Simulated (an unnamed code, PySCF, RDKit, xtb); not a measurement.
# Solving [SiPF2]−, step by step, part 2 of 2

Given the formula [SiPF2]− (charge -1) and nothing else, which arrangement of the atoms is the most stable in the gas at 298.15 K, and what are its properties?

xtb, the unnamed code and PySCF; isolated molecules.

## Step 13: Density, orbitals and dipole (PBE0/def2-TZVPD)

input.yaml reads:

```yaml
crystal:
  periodic: [false, false, false]
  atoms:
    - symbol: F
      position_ang: [-0.766270, 0.921603, -1.165889]
    - symbol: F
      position_ang: [-1.192150, -1.429461, -0.721215]
    - symbol: P
      position_ang: [0.075989, 0.110472, 1.993766]
    - symbol: Si
      position_ang: [-0.593258, -0.120644, 0.130789]
basis:
  gaussian:
    orbitals: def2-TZVPD
total_charge: -1
hamiltonian:
  xc: pbe0
output: {forces: true, orbitals: {seedname: orbitals}}
```

On the command line:

```bash
$ dft run input.yaml --threads 1 --pin off --max-ram 2610MiB --events-out events.jsonl --progress --plain --runs-dir runs
```

The program printed, cut to the lines that bear on the results:

```text
Warning: RAYON_NUM_THREADS=1 ignored (pool sized by the plan → 1); use --threads N
Functional definition: PBE0
  name "PBE0"
[...]
982 factors; their error is unknown
[...]
mean field -22594.98681149 eV, -830.3504498900 hartree, gradient 4.9e-5 eV, S^2 0.000000; 0 other end points of the search recorded, 0 dependent functions left out
[...]
reference -22594.98684603 eV, -830.3504511595 hartree; 24, 24 occupied and 142, 142 virtual orbitals, 982 factors
Total energy: -22594.98684603 eV, -830.3504511595 hartree
Atom 0 at    -0.766270     0.921603    -1.165889 Å, force     0.132437    -0.583902     0.834335 eV/Å
Atom 1 at    -1.192150    -1.429461    -0.721215 Å, force     0.375760     0.759398     0.580245 eV/Å
Atom 2 at     0.075989     0.110472     1.993766 Å, force    -0.041451    -0.014305    -0.115422 eV/Å
Atom 3 at    -0.593258    -0.120644     0.130789 Å, force    -0.466746    -0.161191    -1.299157 eV/Å
Dipole moment:    -0.239681    -0.082771    -0.667193 e Å
```

Wall time 3 s (1 thread of Intel Xeon 6975P-C (Granite Rapids), shared host).

## Step 14: Frequencies after a tight-binding relaxation (GFN2-xTB)

start.xyz reads:

```xyz
4
c468
F     -0.766270     0.921603    -1.165889
F     -1.192150    -1.429461    -0.721215
P      0.075989     0.110472     1.993766
Si    -0.593258    -0.120644     0.130789
```

On the command line:

```bash
$ xtb start.xyz --gfn 2 --ohess tight --chrg -1
```

The program printed, cut to the lines that bear on the results:

```text
* xtb version 6.7.1
[...]
          :  # basis functions                  28          :
[...]
          :  # electrons                        24          :
[...]
          :  Hamiltonian                  GFN2-xTB          :
[...]
          :  net charge                         -1          :
          :  unpaired electrons                  0          :
[...]
   *** convergence criteria satisfied after 14 iterations ***
[...]
   *** GEOMETRY OPTIMIZATION CONVERGED AFTER 10 ITERATIONS ***
[...]
   *** convergence criteria satisfied after 3 iterations ***
[...]
         ::                     SUMMARY                     ::
         :::::::::::::::::::::::::::::::::::::::::::::::::::::
         :: total energy             -14.004793330620 Eh    ::
         :: gradient norm              0.000014968852 Eh/a0 ::
         :: HOMO-LUMO gap              2.412033831348 eV    ::
         ::.................................................::
         :: SCC energy               -14.054476742427 Eh    ::
         :: -> isotropic ES            0.148421752536 Eh    ::
         :: -> anisotropic ES          0.017630673402 Eh    ::
         :: -> anisotropic XC         -0.011693879063 Eh    ::
         :: -> dispersion             -0.002745758958 Eh    ::
         :: repulsion energy           0.049683411807 Eh    ::
         :: add. restraining           0.000000000000 Eh    ::
         :: total charge              -1.000000000000 e     ::
         :::::::::::::::::::::::::::::::::::::::::::::::::::::
[...]
        12        2.0000           -0.1310292              -3.5655 (HOMO)
        13                         -0.0423882              -1.1534 (LUMO)
[...]
     #   Z          covCN         q      C6AA      α(0)
     1   9 F        0.704    -0.343    12.832     4.230
     2   9 F        0.704    -0.343    12.832     4.230
     3  15 P        0.938    -0.790   234.724    28.474
     4  14 Si       2.346     0.475   177.982    28.927
[...]
molecular dipole:
                 x           y           z       tot (Debye)
 q only:        0.613       0.053      -1.662
   full:        0.265      -0.068      -2.630       6.720
molecular quadrupole (traceless):
[...]
          | TOTAL ENERGY              -14.004793330619 Eh   |
          | TOTAL ENTHALPY            -13.992549576466 Eh   |
          | TOTAL FREE ENERGY         -14.026286599047 Eh   |
          | GRADIENT NORM               0.000015089296 Eh/α |
[...]
```

## Step 15: Electronic excitations (TD-PBE0/def2-SVPD)

An in-house driver calls PySCF's response routines at TD-PBE0/def2-SVPD; it has no typed input.

The program printed:

```text
coarse grid: 5424 points
cycle   1  E = -829.6893805475  dE =  2.025e-01  |g| = 6.932e-01  |ddm| = 2.419e+00
cycle   2  E = -829.5617472157  dE =  1.276e-01  |g| = 1.027e+00  |ddm| = 2.011e+00
cycle   3  E = -829.7925267186  dE = -2.308e-01  |g| = 1.280e-01  |ddm| = 1.201e+00
cycle   4  E = -829.7987648542  dE = -6.238e-03  |g| = 4.551e-02  |ddm| = 2.321e-01
cycle   5  E = -829.7994170776  dE = -6.522e-04  |g| = 1.658e-02  |ddm| = 8.686e-02
cycle   6  E = -829.7994991693  dE = -8.209e-05  |g| = 1.817e-03  |ddm| = 2.854e-02
cycle   7  E = -829.7995007613  dE = -1.592e-06  |g| = 1.198e-04  |ddm| = 4.053e-03
final grid: 47064 points
cycle   8  E = -829.8939415211  dE = -5.733e-06  |g| = 2.051e-03  |ddm| = 2.498e-02
cycle   9  E = -829.8939371472  dE =  4.374e-06  |g| = 3.840e-03  |ddm| = 9.935e-03
cycle  10  E = -829.8939430694  dE = -5.922e-06  |g| = 4.928e-04  |ddm| = 6.349e-03
cycle  11  E = -829.8939431461  dE = -7.671e-08  |g| = 6.599e-05  |ddm| = 6.710e-04
cycle  12  E = -829.8939431469  dE = -8.160e-10  |g| = 4.374e-05  |ddm| = 1.231e-04
cycle  13  E = -829.8939431473  dE = -4.279e-10  |g| = 6.905e-06  |ddm| = 5.470e-05
converged SCF energy = -829.8939431473

Static polarisability (au): isotropic 70.736, principal 60.052 64.843 87.313

Singlet excitations
state   eV       nm        f      main configurations
  1   2.8952    428.2   0.02562   H->L 0.99
  2   3.3322    372.1   0.00000   H->L+1 1.00
  3   3.5041    353.8   0.05447   H-1->L 0.99
  4   4.5123    274.8   0.02823   H-1->L+1 0.79, H->L+3 0.13
  5   5.3007    233.9   0.01658   H->L+2 0.94
  6   5.7028    217.4   0.00003   H-2->L 0.50, H->L+3 0.47
  7   5.8135    213.3   0.00224   H-1->L+2 0.93
  8   5.8512    211.9   0.00000   H-1->L+3 0.93

Triplet excitations (Tamm-Dancoff, eV): 2.5445 2.8089 2.9435
```

The roots found:

| excited state | energy (eV) | strength |
| --- | --- | --- |
| 1 | 2.895 | 0.0256 |
| 2 | 3.332 | 0.0000 |
| 3 | 3.504 | 0.0545 |
| 4 | 4.512 | 0.0282 |
| 5 | 5.301 | 0.0166 |
| 6 | 5.703 | 0.0000 |
| 7 | 5.814 | 0.0022 |
| 8 | 5.851 | 0.0000 |

## Step 16: NMR shieldings (GIAO PBE0/pcSseg-1)

An in-house driver calls PySCF's response routines at GIAO PBE0/pcSseg-1; it has no typed input.

The program printed:

```text
coarse grid: 5424 points
cycle   1  E = -830.0329797138  dE =  2.373e-01  |g| = 7.686e-01  |ddm| = 2.114e+00
cycle   2  E = -829.8828943844  dE =  1.501e-01  |g| = 1.125e+00  |ddm| = 1.596e+00
cycle   3  E = -830.1432924378  dE = -2.604e-01  |g| = 1.686e-01  |ddm| = 1.215e+00
cycle   4  E = -830.1522881230  dE = -8.996e-03  |g| = 5.766e-02  |ddm| = 3.026e-01
cycle   5  E = -830.1534044399  dE = -1.116e-03  |g| = 1.655e-02  |ddm| = 9.125e-02
cycle   6  E = -830.1534751183  dE = -7.068e-05  |g| = 1.388e-03  |ddm| = 1.864e-02
cycle   7  E = -830.1534758120  dE = -6.937e-07  |g| = 4.005e-04  |ddm| = 2.459e-03
final grid: 47064 points
cycle   8  E = -830.1859423727  dE = -9.566e-06  |g| = 3.253e-03  |ddm| = 1.153e-02
cycle   9  E = -830.1859313780  dE =  1.099e-05  |g| = 6.370e-03  |ddm| = 1.251e-02
cycle  10  E = -830.1859456113  dE = -1.423e-05  |g| = 4.353e-04  |ddm| = 9.069e-03
cycle  11  E = -830.1859456792  dE = -6.793e-08  |g| = 8.500e-05  |ddm| = 7.019e-04
cycle  12  E = -830.1859456810  dE = -1.795e-09  |g| = 3.440e-05  |ddm| = 1.142e-04
cycle  13  E = -830.1859456811  dE = -1.503e-10  |g| = 1.305e-05  |ddm| = 3.034e-05
converged SCF energy = -830.1859456811

GIAO shielding tensors (ppm)
atom      isotropic    diamagn.    paramagn.     s11        s22        s33       span
  0 F      268.494     475.588    -207.093    174.818    204.449    426.215    251.397
  1 F      268.490     474.957    -206.467    174.811    204.448    426.212    251.402
  2 P      717.319     970.350    -253.032    648.887    666.322    836.748    187.861
  3 Si     377.590     880.108    -502.518     75.223    282.953    774.594    699.371
```

Isotropic shieldings, averaged over atoms that the bond graph makes equivalent (absolute, not shifts):

| atoms | shielding (ppm) |
| --- | --- |
| F1, F2 | 268.5 |
| P3 | 717.3 |
| Si4 | 377.6 |

## Step 17: One electron fewer at the same geometry (PBE0/def2-TZVPD)

input.yaml reads:

```yaml
crystal:
  periodic: [false, false, false]
  atoms:
    - {symbol: F, position_ang: [-0.766270, 0.921603, -1.165889]}
    - {symbol: F, position_ang: [-1.192150, -1.429461, -0.721215]}
    - {symbol: P, position_ang: [0.075989, 0.110472, 1.993766]}
    - {symbol: Si, position_ang: [-0.593258, -0.120644, 0.130789]}
basis:
  gaussian: {orbitals: def2-TZVPD}
magnetization: {spin_polarized: true, initial_magnetization: 1}
hamiltonian: {xc: pbe0}
```

On the command line:

```bash
$ dft run input.yaml --threads 1 --pin off --max-ram 2610MiB --events-out events.jsonl --progress --plain --runs-dir runs
```

The program printed:

```text
Warning: RAYON_NUM_THREADS=1 ignored (pool sized by the plan → 1); use --threads N
[... 2 set-up lines as earlier in the session ...]
  parameter a = 0.25
  parameter kappa = 0.804
  parameter beta = 0.06672455060314922
  exchange = (1 - a)*pbe_x(kappa = kappa, mu = beta*pi^2/3) + a*exact_x
  correlation = pbe_c(beta = beta)
982 factors; their error is unknown
mean field evaluation 1: about -22589.4502 eV, gradient 3.1e1 eV
mean field evaluation 2: about -22584.2375 eV, gradient 5.4e1 eV
mean field evaluation 4: about -22592.2594 eV, gradient 1.4e0 eV
mean field evaluation 8: about -22592.2719 eV, gradient 4.9e-2 eV
mean field evaluation 16: about -22592.3244 eV, gradient 1.8e-4 eV
mean field -22592.32441989 eV, -830.2526088033 hartree, gradient 2.3e-5 eV, S^2 0.757038; 2 other end points of the search recorded, 0 dependent functions left out
reference -22592.32445659 eV, -830.2526101521 hartree; 24, 23 occupied and 142, 143 virtual orbitals, 982 factors
Total energy: -22592.32445659 eV, -830.2526101521 hartree
```

Run time: 6.9 s. Hardware: 1 thread of Intel Xeon 6975P-C (Granite Rapids), shared host.

Difference from the parent: 2.66 eV.

## Step 18: The triplet at the same geometry (PBE0/def2-TZVPD)

input.yaml, as its differences from that of step 17:

```diff
@@ -9,3 +9,4 @@
   gaussian: {orbitals: def2-TZVPD}
-magnetization: {spin_polarized: true, initial_magnetization: 1}
+total_charge: -1
+magnetization: {spin_polarized: true, initial_magnetization: 2}
 hamiltonian: {xc: pbe0}
```

On the command line:

```bash
$ dft run input.yaml --threads 1 --pin off --max-ram 2610MiB --events-out events.jsonl --progress --plain --runs-dir runs
```

The program printed, cut to the lines that bear on the results:

```text
Warning: RAYON_NUM_THREADS=1 ignored (pool sized by the plan → 1); use --threads N
[... 7 set-up lines as earlier in the session ...]
982 factors; their error is unknown
mean field evaluation 1: about -22590.4744 eV, gradient 1.8e1 eV
mean field evaluation 2: about -22586.3966 eV, gradient 3.3e1 eV
mean field evaluation 4: about -22592.5141 eV, gradient 1.4e0 eV
mean field evaluation 8: about -22592.5260 eV, gradient 7.5e-2 eV
mean field evaluation 16: about -22592.5790 eV, gradient 4.3e-4 eV
mean field evaluation 32: about -22592.5641 eV, gradient 1.2e0 eV
mean field -22592.57901586 eV, -830.2619650326 hartree, gradient 1.7e-5 eV, S^2 2.011934; 4 other end points of the search recorded, 0 dependent functions left out
reference -22592.57904515 eV, -830.2619661091 hartree; 25, 23 occupied and 141, 143 virtual orbitals, 982 factors
Total energy: -22592.57904515 eV, -830.2619661091 hartree
```

It took 14 s on 1 thread of Intel Xeon 6975P-C (Granite Rapids), shared host; peak memory 0.59 GiB.

It lies 2.41 eV above the singlet.

## Step 19: Stability of the closed-shell solution (PBE0/def2-SVP)

input.py reads:

```python
from pyscf import gto, dft

mol = gto.M(
    atom=[
    ('F', (-0.766270, 0.921603, -1.165889)),
    ('F', (-1.192150, -1.429461, -0.721215)),
    ('P', (0.075989, 0.110472, 1.993766)),
    ('Si', (-0.593258, -0.120644, 0.130789)),
],
    basis='def2-svp',
    verbose=3,
    charge=-1,
    max_memory=1860,
)

mf = dft.RKS(mol)
mf.xc = 'pbe0'
mf = mf.density_fit(auxbasis='def2-universal-jkfit')
mf.grids.level = 3
mf.max_cycle = 100
mf.kernel()
if not mf.converged:
    mf = mf.newton().run(mf.mo_coeff, mf.mo_occ)

e_tot = mf.e_tot
print('E(%s) = %.9f' % ('PBE0', e_tot))
mo_i, mo_e, stable_i, stable_e = mf.stability(internal=True, external=True, return_status=True)
print('stable: internal', stable_i, 'external', stable_e)
```

On the command line:

```bash
$ OMP_NUM_THREADS=1 python input.py
```

The program printed:

```text
converged SCF energy = -829.857402593307
E(PBE0) = -829.857402593
<class 'pyscf.df.df_jk.DFRKS'> wavefunction is stable in the internal stability analysis
<class 'pyscf.df.df_jk.DFRKS'> wavefunction is stable in the real -> complex stability analysis
<class 'pyscf.df.df_jk.DFRKS'> wavefunction is stable in the RHF/RKS -> UHF/UKS stability analysis
stable: internal True external True
```

## Step 20: Results

This closing draws on all 2 parts.

| quantity | value |
| --- | --- |
| lowest structure found | F[Si](F)=[P-], singlet, C2v |
| next finalist | F/[Si-]=P/F, singlet, 30.6 kcal/mol higher in G |
| share at equilibrium, among the finalists | 100.0 % |
| funnel | 20 starts, 4 minima at GFN2-xTB, 6 screening runs, 3 relaxed, 3 ranked |
| harmonic wavenumbers, lowest and highest (PBE0-D3(BJ)/def2-SVPD) | 215 and 881 cm⁻¹ |
| rotational constants, same geometry | 0.3004, 0.09924, 0.0746 cm⁻¹ |
| HOMO energy (PBE0/def2-TZVPD) | -0.71 eV |
| LUMO energy (PBE0/def2-TZVPD) | 3.28 eV |
| HOMO–LUMO gap (to an unbound level, set by the basis) (PBE0/def2-TZVPD) | 3.99 eV |
| lowest excitation (TD-PBE0/def2-SVPD) | 2.90 eV (f = 0.026) |
| strongest of the states computed, same level | 3.50 eV (f = 0.054) |
| lowest triplet excitation, same level, Tamm-Dancoff | 2.54 eV |
| vertical detachment energy | 2.66 eV |
| vertical triplet less singlet | +2.41 eV |

What this shows: `F[Si](F)=[P-]` comes out lowest. Among the finalists first place is clear (30.6 kcal/mol); structures outside the list aren't covered. GFN2-xTB, r2SCAN-D4/def2-SVPD, PBE0-D3(BJ)/def2-SVPD, HF/def2-SVPD and MP2/def2-SVPD already put its bonding pattern lowest among the structures in one piece; HF/STO-3G favours the singlet F/[Si-]=P/F. A large T1 diagnostic among the finalists warns that one reference determinant may not suffice. It concerns: the finalist F/[Si-]=P/F (singlet); the finalist F/[Si-]=P\F (singlet). In an anion, excitations above the detachment energy lie in the continuum and hang on the basis, so they needn't be bound states. The search is not exhaustive (a finite list of starts, one conformer a finalist), so a lower isomer can't be ruled out.
